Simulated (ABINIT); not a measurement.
Runs of ABINIT 10.8.3 (patched build) on Al2Cl. The structure is cubic, space group Fm-3m (No. 225). Conventional cell: a = 6.317 Å, b = 6.317 Å, c = 6.317 Å, α = 90.00°, β = 90.00°, γ = 90.00°. Al (site symmetry -43m) has 4 Cl at 2.74 Å as nearest neighbours. Cl (site symmetry m-3m) is surrounded by 8 Al at 2.74 Å. The cell was built by a generator and needn't be a form met in nature.

| task | level | potentials or basis | cell | k mesh | cutoff (eV) | stop of the response cycle (tolvrs) | acoustic sum rule (asr) | cell freedom (optcell) | optimiser (ionmov) | cutoff smearing ecutsm (Ha) | gap on the mesh (eV) | pressure (GPa) | relaxed volume (Å³/atom) |
| --- | --- | --- | --- | --- | --- | --- | --- | --- | --- | --- | --- | --- | --- |
| phonons | RPBE | PseudoDojo NC SR PBE v0.4.1 standard | as given | 4 × 4 × 4, with 4 shifts | 789 | 1e-08 | 1 | - | - | - | - | 11.0 | - |
| single point | RPBE | PseudoDojo NC SR PBE v0.4.1 standard | as given | 5 × 5 × 5 | 789 | - | - | - | - | - | none | (b) | - |
| relaxation of cell and atoms | WC | PseudoDojo NC SR PBEsol v0.4.1 standard | relaxed | 5 × 5 × 5 | 789 | - | - | 2 | 2 | 0.5 | none | 0.0 | 26.20 |
| relaxation of cell and atoms | LDA-PZ | PseudoDojo NC SR LDA v0.4.1 standard | relaxed | 5 × 5 × 5 | 762 | - | - | 2 | 2 | 0.5 | none | 0.0 | (a) |
| single point | PBE+D3(BJ) | SG15 NC PBE v1.2 | as given | 5 × 5 × 5 | 952 | - | - | - | - | - | none | 8.6 | - |

Alike in all rows: no spin polarisation; smearing fermi-dirac 0.05 eV.

Problem. Estimate the missing entries.

Solution. (a) 25.44; (b) 10.8.

Caveats: an odd number of electrons without spin polarisation forces a metal (some runs); a magnetic or distorted state may lie lower (some runs); the potentials were made for another functional, which shifts forces and pressure (some runs); the volume moved by over 15 % (some runs); the mesh is coarse for a metal's response (some runs); some modes are imaginary (some runs); the cell is more than 3 GPa from zero pressure, which shifts response properties (some runs).

A k mesh can miss the band edges.

A gap of «none» marks a metal or a gap under the smearing width.

Not every run made on this cell is shown here.

Wall time of the runs: RPBE single point (3 atoms), 14 s; PBE+D3(BJ) single point (3 atoms), 27 s; WC cell relaxation (3 atoms), 49 s; LDA-PZ cell relaxation (3 atoms), 55 s; RPBE phonon run, 3.5 min. They ran on one thread of various AMD EPYC and Arm Neoverse processors. The times give a sense of scale, and aren't a controlled comparison. The hosts were shared with other jobs, which can slow a run.
